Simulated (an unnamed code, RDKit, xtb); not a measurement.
# Isomers of C7H7FSi, a sample narrowed down, part 2 of 2

Which of a sample of isomers of C7H7FSi is the most stable in the gas at 298.15 K, and what are its properties? The sample is small against all isomers, and the most stable one of this formula need not be in it.

xtb, the unnamed code and PySCF; isolated molecules. The steps go on from the part before.

## Step 10: c408b at MP2/def2-TZVPP

Input file input.yaml:

```yaml
crystal:
  periodic: [false, false, false]
  atoms:
    - {symbol: C, position_ang: [-0.833918, 0.160897, -1.020198]}
    - {symbol: C, position_ang: [-0.262927, 0.687234, -2.194766]}
    - {symbol: C, position_ang: [0.886135, 1.504429, -2.188311]}
    - {symbol: C, position_ang: [1.387212, 1.732241, -0.926513]}
    - {symbol: C, position_ang: [0.849063, 1.233210, 0.210099]}
    - {symbol: C, position_ang: [-0.268626, 0.433316, 0.252751]}
    - {symbol: C, position_ang: [2.066889, 2.085193, 0.354292]}
    - {symbol: F, position_ang: [-2.726768, -1.010554, -2.752162]}
    - {symbol: Si, position_ang: [-2.355790, -0.907086, -1.167468]}
    - {symbol: H, position_ang: [-2.120297, -2.289335, -0.660850]}
    - {symbol: H, position_ang: [-3.526515, -0.313071, -0.460878]}
    - {symbol: H, position_ang: [-0.735231, 0.448769, -3.151778]}
    - {symbol: H, position_ang: [1.306740, 1.898597, -3.116653]}
    - {symbol: H, position_ang: [-0.703481, 0.029808, 1.173195]}
    - {symbol: H, position_ang: [3.030325, 1.615617, 0.602784]}
    - {symbol: H, position_ang: [1.970257, 3.105358, 0.754746]}
basis:
  gaussian: {orbitals: def2-TZVPP}
magnetization: {spin_polarized: false}
correlation: {method: mp2, frozen_orbitals: {C: 1, F: 1, H: 0, Si: 5}}
```

Run with:

```console
$ dft run input.yaml --threads 4 --pin off --max-ram 7830MiB --events-out events.jsonl --progress --plain --runs-dir runs
```

Output:

```text
Warning: RAYON_NUM_THREADS=4 ignored (pool sized by the plan → 4); use --threads N
Functional definition: HF
  name "HF"
  exchange = exact_x
  correlation = 0
2345 factors; integrals over basis functions are off by at most 1.0e-3 eV
mean field evaluation 1: about -17888.8177 eV, gradient 4.7e1 eV
mean field evaluation 2: about -17889.3358 eV, gradient 4.7e1 eV
mean field evaluation 4: about -17895.0877 eV, gradient 6.0e0 eV
mean field evaluation 8: about -17895.1956 eV, gradient 4.0e-1 eV
mean field -17895.19621351 eV, -657.6363310468 hartree, gradient 7.9e-6 eV, S^2 0.000000; 0 other end points of the search recorded, 0 dependent functions left out; unrestricted orbitals would lower it
mean field evaluation 16: about -17895.1894 eV, gradient 4.1e0 eV
13 core orbitals not correlated: weight in the atoms' cores, before any rotation towards them, 1.000 or more for the frozen orbitals, at most 0.000 for the correlated occupied ones
reference -17895.19621351 eV, -657.6363310468 hartree; 23, 23 occupied and 352, 352 virtual orbitals, 2345 factors
second order -40.05752062 eV of doubles, -0.00000000 eV of singles
Total energy: -17935.25373413 eV, -659.1084177777 hartree
```

Run time: 13 s. Hardware: 4 threads of Arm Neoverse V2, shared host; peak memory 1.7 GiB.

## Step 11: c560a at CCSD(T)/def2-SVP

Input file input.yaml:

```yaml
crystal:
  periodic: [false, false, false]
  atoms:
    - {symbol: C, position_ang: [-1.237374, 0.176438, -2.067038]}
    - {symbol: C, position_ang: [0.171936, 0.231506, -2.019598]}
    - {symbol: C, position_ang: [0.835295, -0.091856, -0.822214]}
    - {symbol: C, position_ang: [0.157419, -0.474434, 0.353088]}
    - {symbol: C, position_ang: [-1.210865, -0.498664, 0.208731]}
    - {symbol: C, position_ang: [-1.889641, -0.195113, -0.924563]}
    - {symbol: C, position_ang: [-2.693983, -0.590593, 0.271913]}
    - {symbol: F, position_ang: [-1.852428, 0.485715, -3.209716]}
    - {symbol: Si, position_ang: [1.125900, 0.736287, -3.560554]}
    - {symbol: H, position_ang: [0.865757, -0.205795, -4.689583]}
    - {symbol: H, position_ang: [2.580567, 0.706129, -3.221769]}
    - {symbol: H, position_ang: [0.753213, 2.114115, -3.999432]}
    - {symbol: H, position_ang: [1.928150, -0.043478, -0.804537]}
    - {symbol: H, position_ang: [0.698233, -0.720062, 1.269101]}
    - {symbol: H, position_ang: [-3.263262, 0.180378, 0.811192]}
    - {symbol: H, position_ang: [-3.176579, -1.578594, 0.288007]}
basis:
  gaussian:
    orbitals: def2-SVP
correlation:
  method: ccsd_t
  frozen_orbitals: {C: 1, F: 1, H: 0, Si: 5}
```

Run with:

```console
$ dft run input.yaml --threads 4 --pin off --max-ram 7830MiB --events-out events.jsonl --progress --plain --runs-dir runs
```

Output (excerpt; [...] marks lines left out):

```text
Warning: RAYON_NUM_THREADS=4 ignored (pool sized by the plan → 4); use --threads N
Functional definition: HF
  name "HF"
[...]
1678 factors; integrals over basis functions are off by at most 1.4e-3 eV
[...]
mean field -17879.03780131 eV, -657.0425203512 hartree, gradient 5.1e-6 eV, S^2 0.000000; 0 other end points of the search recorded, 0 dependent functions left out; unrestricted orbitals would lower it
13 core orbitals not correlated: weight in the atoms' cores, before any rotation towards them, 1.000 or more for the frozen orbitals, at most 0.000 for the correlated occupied ones
reference -17879.03780131 eV, -657.0425203512 hartree; 23, 23 occupied and 129, 129 virtual orbitals, 1678 factors
second order -32.44874467 eV of doubles, -0.00000000 eV of singles
cycle   1  -32.66576003 eV  change   -2.2e-1 eV  update   1.5e-1
[...]
cycle   9  -33.85679430 eV  change   -2.4e-5 eV  update   5.5e-5
perturbative correction -1.40634228 eV, -0.0516821254 hartree
Total energy: -17914.30093789 eV, -658.3384167182 hartree
```

Run time: 57 s. Hardware: 4 threads of Arm Neoverse V2, shared host; peak memory 1.9 GiB.

For c408b, c560a, c765a the log finds that unrestricted Hartree-Fock orbitals lie lower, a sign to watch the closed-shell reference there.

## Step 12: Putting it together

Energies in kcal/mol from c408b; G adds the thermal terms to the CCSD(T)/def2-SVP + MP2/def2-TZVPP - MP2/def2-SVP energy. The columns left of the relaxed level are at the tight-binding geometries.

| label | SMILES | spin | GFN2-xTB | HF/STO-3G | r2SCAN-D4/def2-SVP | PBE0-D3(BJ)/def2-SVP | HF/def2-SVP | MP2/def2-SVP | CCSD(T)/def2-SVP + MP2/def2-TZVPP - MP2/def2-SVP | G | share at equilibrium | T1 |
| --- | --- | --- | --- | --- | --- | --- | --- | --- | --- | --- | --- | --- |
| c408b | F[SiH2]c1ccc2c(c1)C2 | singlet | 0.0 | 0.0 | 0.0 | 0.0 | 0.0 | 0.0 | 0.0 | 0.0 | 100.0 % | 0.011 |
| c765a | C=CC#CC#CC[SiH2]F | singlet | 31.5 | 32.5 | 33.4 | 37.9 | 20.5 | 29.1 | 23.7 | 17.6 | < 0.1 % | 0.013 |
| c560a | Fc1c([SiH3])ccc2c1C2 | singlet | 37.7 | 8.9 | 37.6 | 37.9 | 43.5 | 43.7 | 46.7 | 44.7 | < 0.1 % | 0.012 |

Lowest found: c408b, `F[SiH2]c1ccc2c(c1)C2`, a singlet. Some bond lengths: C1–C2 1.408 Å, C2–C3 1.410 Å, C3–C4 1.377 Å, C4–C5 1.353 Å, C1–C6 1.419 Å, C5–C6 1.375 Å, C4–C7 1.492 Å, C5–C7 1.493 Å, C1–Si9 1.865 Å, F8–Si9 1.631 Å, Si9–H10 1.491 Å, Si9–H11 1.491 Å, C2–H12 1.094 Å, C3–H13 1.093 Å, C6–H14 1.095 Å, C7–H15 1.100 Å. Some angles: C1–C2–C3 122.9°, C2–C1–C6 121.0°, C2–C1–Si9 118.6°, C6–C1–Si9 120.4°, C2–C3–C4 113.4°, C3–C4–C5 124.3°, C3–C4–C7 172.6°, C5–C4–C7 63.1°, C4–C5–C6 124.3°, C4–C5–C7 63.0°.

```xyz
16

C    -0.8339    0.1609   -1.0202
C    -0.2629    0.6872   -2.1948
C     0.8861    1.5044   -2.1883
C     1.3872    1.7322   -0.9265
C     0.8491    1.2332    0.2101
C    -0.2686    0.4333    0.2528
C     2.0669    2.0852    0.3543
F    -2.7268   -1.0106   -2.7522
Si   -2.3558   -0.9071   -1.1675
H    -2.1203   -2.2893   -0.6609
H    -3.5265   -0.3131   -0.4609
H    -0.7352    0.4488   -3.1518
H     1.3067    1.8986   -3.1167
H    -0.7035    0.0298    1.1732
H     3.0303    1.6156    0.6028
H     1.9703    3.1054    0.7547
```

## Step 13: Summary of results

What follows sums up all 2 parts.

| quantity | value |
| --- | --- |
| lowest structure found | F[SiH2]c1ccc2c(c1)C2, singlet |
| next finalist | C=CC#CC#CC[SiH2]F, singlet, 17.6 kcal/mol higher in G |
| share at equilibrium, among the finalists | 100.0 % |
| funnel | 16 starts, 14 minima at GFN2-xTB, 6 screening runs, 3 relaxed, 3 ranked |

What this shows: The search ends on `F[SiH2]c1ccc2c(c1)C2`. The margin of 17.6 kcal/mol over the next finalist is beyond the usual error of the last level; it says nothing of structures that weren't ranked. GFN2-xTB, HF/STO-3G, r2SCAN-D4/def2-SVP, PBE0-D3(BJ)/def2-SVP, HF/def2-SVP and MP2/def2-SVP already put its bonding pattern lowest among the structures in one piece. The search is not exhaustive (a finite list of starts, one conformer a finalist), so a lower isomer can't be ruled out. Only 9 drawn patterns were tried, so whole families of isomers are missing, and the result ranks this sample alone.
